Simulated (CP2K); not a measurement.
# CH5BN2 (SMILES B1NCN1): BLYP-D3(BJ)/DZVP-MOLOPT-SR-GTH (core potential)

Aim: the energy change on altering one bond length of CH5BN2 at BLYP-D3(BJ)/DZVP-MOLOPT-SR-GTH (core potential), from 2 runs. 

Program for the calculation: CP2K 2026.2.

2 further runs of the same task are left out: 2 set aside as unsound or not needed.

**1. The molecule**

CH5BN2 has 9 atoms, charge 0, and is taken as a singlet. As SMILES, `B1NCN1`. The coordinates come from a PBE0-D4/def2-TZVP relaxation.

Bond lengths: B1–N2 1.430 Å, N2–C3 1.458 Å, B1–N4 1.430 Å, C3–N4 1.458 Å, B1–H5 1.191 Å, N2–H6 1.003 Å, C3–H7 1.097 Å, C3–H8 1.097 Å, N4–H9 1.003 Å. Some angles: B1–N2–C3 88.7°, N2–B1–N4 92.5°, N2–C3–N4 90.2°, B1–N4–C3 88.7°, B1–N2–H6 135.4°, C3–N2–H6 124.3°, N2–B1–H5 133.7°, N4–B1–H5 133.8°, N2–C3–H7 113.7°, N2–C3–H8 114.4°.

**2. The energy at BLYP-D3(BJ)/DZVP-MOLOPT-SR-GTH (core potential)**

Input file job.inp:

```
&GLOBAL
  PROJECT job
  RUN_TYPE ENERGY
  PRINT_LEVEL MEDIUM
&END GLOBAL

&FORCE_EVAL
  METHOD QUICKSTEP
  &DFT
    BASIS_SET_FILE_NAME BASIS_MOLOPT
    POTENTIAL_FILE_NAME GTH_POTENTIALS
    ! Quickstep
    &QS
      METHOD GPW
      EPS_DEFAULT 1.0E-10
    &END QS
    &MGRID
      CUTOFF 400
      REL_CUTOFF 50
      NGRIDS 4
    &END MGRID
    ! cluster boundary conditions
    &POISSON
      PERIODIC NONE
      POISSON_SOLVER MULTIPOLE
    &END POISSON
    ! SCF settings
    &SCF
      SCF_GUESS ATOMIC
      EPS_SCF 1.0E-06
      MAX_SCF 80
      ADDED_MOS 3
      &DIAGONALIZATION
        ALGORITHM STANDARD
      &END DIAGONALIZATION
      &MIXING
        METHOD PULAY_MIXING
        ALPHA 0.2
        NBUFFER 8
      &END MIXING
    &END SCF
    ! functional
    &XC
      &XC_FUNCTIONAL BLYP
      &END XC_FUNCTIONAL
      &VDW_POTENTIAL
        POTENTIAL_TYPE PAIR_POTENTIAL
        &PAIR_POTENTIAL
          TYPE DFTD3(BJ)
          PARAMETER_FILE_NAME dftd3.dat
          REFERENCE_FUNCTIONAL BLYP
          R_CUTOFF 15
        &END PAIR_POTENTIAL
      &END VDW_POTENTIAL
    &END XC
    ! extra output
    &PRINT
      &MOMENTS
        PERIODIC F
        REFERENCE COM
        MAX_MOMENT 1
      &END MOMENTS
      &MO ON
        ENERGIES T
        OCCUPATION_NUMBERS T
        NDIGITS 6
        &EACH
          QS_SCF 0
        &END EACH
        ADD_LAST NUMERIC
      &END MO
      &HIRSHFELD OFF
      &END HIRSHFELD
    &END PRINT
  &END DFT
  &SUBSYS
    ! box in angstrom
    &CELL
      ABC 10.4 10.6 9.1
      PERIODIC NONE
    &END CELL
    &COORD
      B     -0.538100     0.903800    -0.424200
      N      0.763900     0.350100    -0.630900
      C      0.430100    -0.702400     0.322000
      N     -0.891500    -0.116200     0.513500
      H     -1.109600     1.851900    -0.864600
      H      1.686500     0.722000    -0.761500
      H      0.420000    -1.707100    -0.117100
      H      1.046900    -0.704100     1.228600
      H     -1.719800    -0.644400     0.717000
    &END COORD
    &TOPOLOGY
      &CENTER_COORDINATES
      &END CENTER_COORDINATES
    &END TOPOLOGY
    &KIND B
      BASIS_SET DZVP-MOLOPT-SR-GTH-q3
      POTENTIAL GTH-BLYP-q3
    &END KIND
    &KIND N
      BASIS_SET DZVP-MOLOPT-SR-GTH-q5
      POTENTIAL GTH-BLYP-q5
    &END KIND
    &KIND C
      BASIS_SET DZVP-MOLOPT-SR-GTH-q4
      POTENTIAL GTH-BLYP-q4
    &END KIND
    &KIND H
      BASIS_SET DZVP-MOLOPT-SR-GTH-q1
      POTENTIAL GTH-BLYP-q1
    &END KIND
  &END SUBSYS
&END FORCE_EVAL
```

The run is started by

```console
$ OMP_NUM_THREADS=1 cp2k.psmp job.inp > job.out
```

Log:

```text
CP2K| version string:                                       CP2K version 2026.2
[...]
 GLOBAL| Method name                                                        CP2K
[...]
 GLOBAL| Run type                                                         ENERGY
[...]
 DFT| Spin restricted Kohn-Sham (RKS) calculation                            RKS
 DFT| Multiplicity                                                             1
[...]
 DFT| Charge                                                                   0
[...]
 FUNCTIONAL| BECKE88:
 FUNCTIONAL| LYP:
[...]
 QS| Method:                                                                 GPW
[...]
 QS| Density cutoff [a.u.]:                                                200.0
[...]
 QS| Relative density cutoff [a.u.]:                                        25.0
[...]
                             - Atoms:                                          9
[...]
                             - Spherical basis functions:                     77
[...]
 Number of electrons:                                                         22
[...]
     1 NoMix/Diag. 0.20E+00    0.7     1.12243731       -30.6945344628 -3.07E+01
[...]
    17 Pulay/Diag. 0.20E+00    0.8     0.00000038       -31.3094179325 -8.36E-07
  *** SCF run converged in    17 steps ***
[...]
  Overlap energy of the core charge distribution:               0.00000412692084
  Self energy of the core charge distribution:                -76.25301481970826
  Core Hamiltonian energy:                                     23.74533129763189
  Hartree energy:                                              30.87262505114408
  Exchange-correlation energy:                                 -9.66298467630577
  Dispersion energy:                                           -0.01137891215498
  Total energy:                                               -31.30941793247218
[...]
                     Mulliken Population Analysis
 #  Atom  Element  Kind  Atomic population                           Net charge
       1     B        1          3.088205                             -0.088205
       2     N        2          5.096223                             -0.096223
       3     C        3          4.101706                             -0.101706
       4     N        2          5.096391                             -0.096391
       5     H        4          0.949744                              0.050256
       6     H        4          0.902937                              0.097063
       7     H        4          0.931039                              0.068961
       8     H        4          0.930882                              0.069118
       9     H        4          0.902873                              0.097127
 # Total charge                             22.000000                  0.000000
[...]
  Dipole moment [Debye]
    X=  0.6654595E+00 Y= -0.1105704E+01 Z=  0.5187154E+00  Total=      1.3908570
 ENERGY| Total FORCE_EVAL ( QS ) energy [hartree]            -31.309417932472183
[...]
```

Run time: 15 s. Hardware: 1 thread of Arm Neoverse V2, shared host; peak memory 1.3 GiB.

**3. The distorted shape at the same level**

Input file mol.inp:

```
&FORCE_EVAL
  METHOD QS
  &DFT
    BASIS_SET_FILE_NAME BASIS_MOLOPT
    POTENTIAL_FILE_NAME GTH_POTENTIALS
    &QS
      METHOD GPW
      EPS_DEFAULT 1.0E-10
    &END QS
    &MGRID
      CUTOFF 400
      REL_CUTOFF 50
      NGRIDS 4
    &END MGRID
    &POISSON
      PERIODIC NONE
      POISSON_SOLVER MULTIPOLE
    &END POISSON
    ! SCF settings
    &SCF
      SCF_GUESS ATOMIC
      EPS_SCF 1.0E-06
      MAX_SCF 150
      ADDED_MOS 5
      &DIAGONALIZATION
        ALGORITHM STANDARD
      &END DIAGONALIZATION
      &MIXING
        METHOD BROYDEN_MIXING
        ALPHA 0.3
        NBUFFER 8
      &END MIXING
    &END SCF
    ! exchange and correlation
    &XC
      &XC_FUNCTIONAL BLYP
      &END XC_FUNCTIONAL
      &VDW_POTENTIAL
        POTENTIAL_TYPE PAIR_POTENTIAL
        &PAIR_POTENTIAL
          TYPE DFTD3(BJ)
          PARAMETER_FILE_NAME dftd3.dat
          REFERENCE_FUNCTIONAL BLYP
          R_CUTOFF 15
        &END PAIR_POTENTIAL
      &END VDW_POTENTIAL
    &END XC
    &PRINT
      &MOMENTS
        PERIODIC F
        REFERENCE COM
        MAX_MOMENT 1
      &END MOMENTS
      &MO ON
        ENERGIES T
        OCCUPATION_NUMBERS T
        NDIGITS 6
        &EACH
          QS_SCF 0
        &END EACH
        ADD_LAST NUMERIC
      &END MO
      &HIRSHFELD OFF
      &END HIRSHFELD
    &END PRINT
  &END DFT
  ! atoms, cell and kinds
  &SUBSYS
    &CELL
      ABC 10.4 11.4 9.1
      PERIODIC NONE
    &END CELL
    &COORD
      B     -0.530020     1.707544    -0.072927
      N      0.771980     1.153844    -0.279627
      C      0.438180     0.101344     0.673273
      N     -0.883420     0.687544     0.864773
      H     -1.101520     2.655644    -0.513327
      H      1.694580     1.525744    -0.410227
      H      0.420000    -1.707100    -0.117100
      H      1.054980     0.099644     1.579873
      H     -1.711720     0.159344     1.068273
    &END COORD
    &TOPOLOGY
      &CENTER_COORDINATES
      &END CENTER_COORDINATES
    &END TOPOLOGY
    &KIND B
      BASIS_SET DZVP-MOLOPT-SR-GTH-q3
      POTENTIAL GTH-BLYP-q3
    &END KIND
    &KIND N
      BASIS_SET DZVP-MOLOPT-SR-GTH-q5
      POTENTIAL GTH-BLYP-q5
    &END KIND
    &KIND C
      BASIS_SET DZVP-MOLOPT-SR-GTH-q4
      POTENTIAL GTH-BLYP-q4
    &END KIND
    &KIND H
      BASIS_SET DZVP-MOLOPT-SR-GTH-q1
      POTENTIAL GTH-BLYP-q1
    &END KIND
  &END SUBSYS
&END FORCE_EVAL
&GLOBAL
  PROJECT mol
  RUN_TYPE ENERGY
  PRINT_LEVEL MEDIUM
&END GLOBAL
```

The run is started by

```console
$ OMP_NUM_THREADS=1 cp2k.psmp mol.inp > mol.out
```

Log (excerpt; [...] marks lines left out):

```text
CP2K| version string:                                       CP2K version 2026.2
[...]
 GLOBAL| Method name                                                        CP2K
[...]
 GLOBAL| Run type                                                         ENERGY
[...]
 DFT| Spin restricted Kohn-Sham (RKS) calculation                            RKS
 DFT| Multiplicity                                                             1
[...]
 DFT| Charge                                                                   0
[...]
 FUNCTIONAL| BECKE88:
 FUNCTIONAL| LYP:
[...]
 QS| Method:                                                                 GPW
[...]
 QS| Density cutoff [a.u.]:                                                200.0
[...]
 QS| Relative density cutoff [a.u.]:                                        25.0
[...]
                             - Atoms:                                          9
[...]
                             - Spherical basis functions:                     77
[...]
 Number of electrons:                                                         22
[...]
     1 NoMix/Diag. 0.30E+00    0.9     1.10514080       -30.5859100455 -3.06E+01
[...]
    20 Broy./Diag. 0.30E+00    1.3     0.00000061       -31.1845011072 -2.86E-07
  *** SCF run converged in    20 steps ***
[...]
  Overlap energy of the core charge distribution:               0.00000387101637
  Self energy of the core charge distribution:                -76.25301481970826
  Core Hamiltonian energy:                                     23.47633494235489
  Hartree energy:                                              31.13520326675686
  Exchange-correlation energy:                                 -9.53123461410174
  Dispersion energy:                                           -0.01179375356511
  Total energy:                                               -31.18450110724701
[...]
                     Mulliken Population Analysis
 #  Atom  Element  Kind  Atomic population                           Net charge
       1     B        1          3.080140                             -0.080140
       2     N        2          5.111950                             -0.111950
       3     C        3          4.127863                             -0.127863
[...]
  Dipole moment [Debye]
    X=  0.4916696E+00 Y= -0.3756703E+00 Z=  0.4817246E+00  Total=      0.7841720
 ENERGY| Total FORCE_EVAL ( QS ) energy [hartree]            -31.184501107247005
[...]
```

It took 26 s on 1 thread of Arm Neoverse V2, shared host; peak memory 1.6 GiB.

**4. Summary of results**

Level: BLYP-D3(BJ)/DZVP-MOLOPT-SR-GTH (core potential).

| quantity | value |
| --- | --- |
| first shape: total energy | -31.30942 Eh |
| first shape: dipole moment | 1.39 D |
| first shape: HOMO energy | -5.42 eV |
| first shape: LUMO energy | 0.54 eV |
| first shape: HOMO–LUMO gap | 5.96 eV |
| first shape: dispersion energy | -29.88 kJ/mol |
| distorted shape: total energy | -31.18450 Eh |
| distorted shape: dipole moment | 0.78 D |
| distorted shape: HOMO energy | -5.18 eV |
| distorted shape: LUMO energy | -1.28 eV |
| distorted shape: HOMO–LUMO gap | 3.90 eV |
| distorted shape: dispersion energy | -30.96 kJ/mol |
| energy change with the C3–H7 bond stretched from 1.097 to 1.974 Å | 3.399 eV |

In words: With the C3–H7 bond stretched from 1.097 to 1.974 Å the energy rises by 3.40 eV (328 kJ/mol). The first shape isn't relaxed at this level, so the change isn't measured from a minimum.
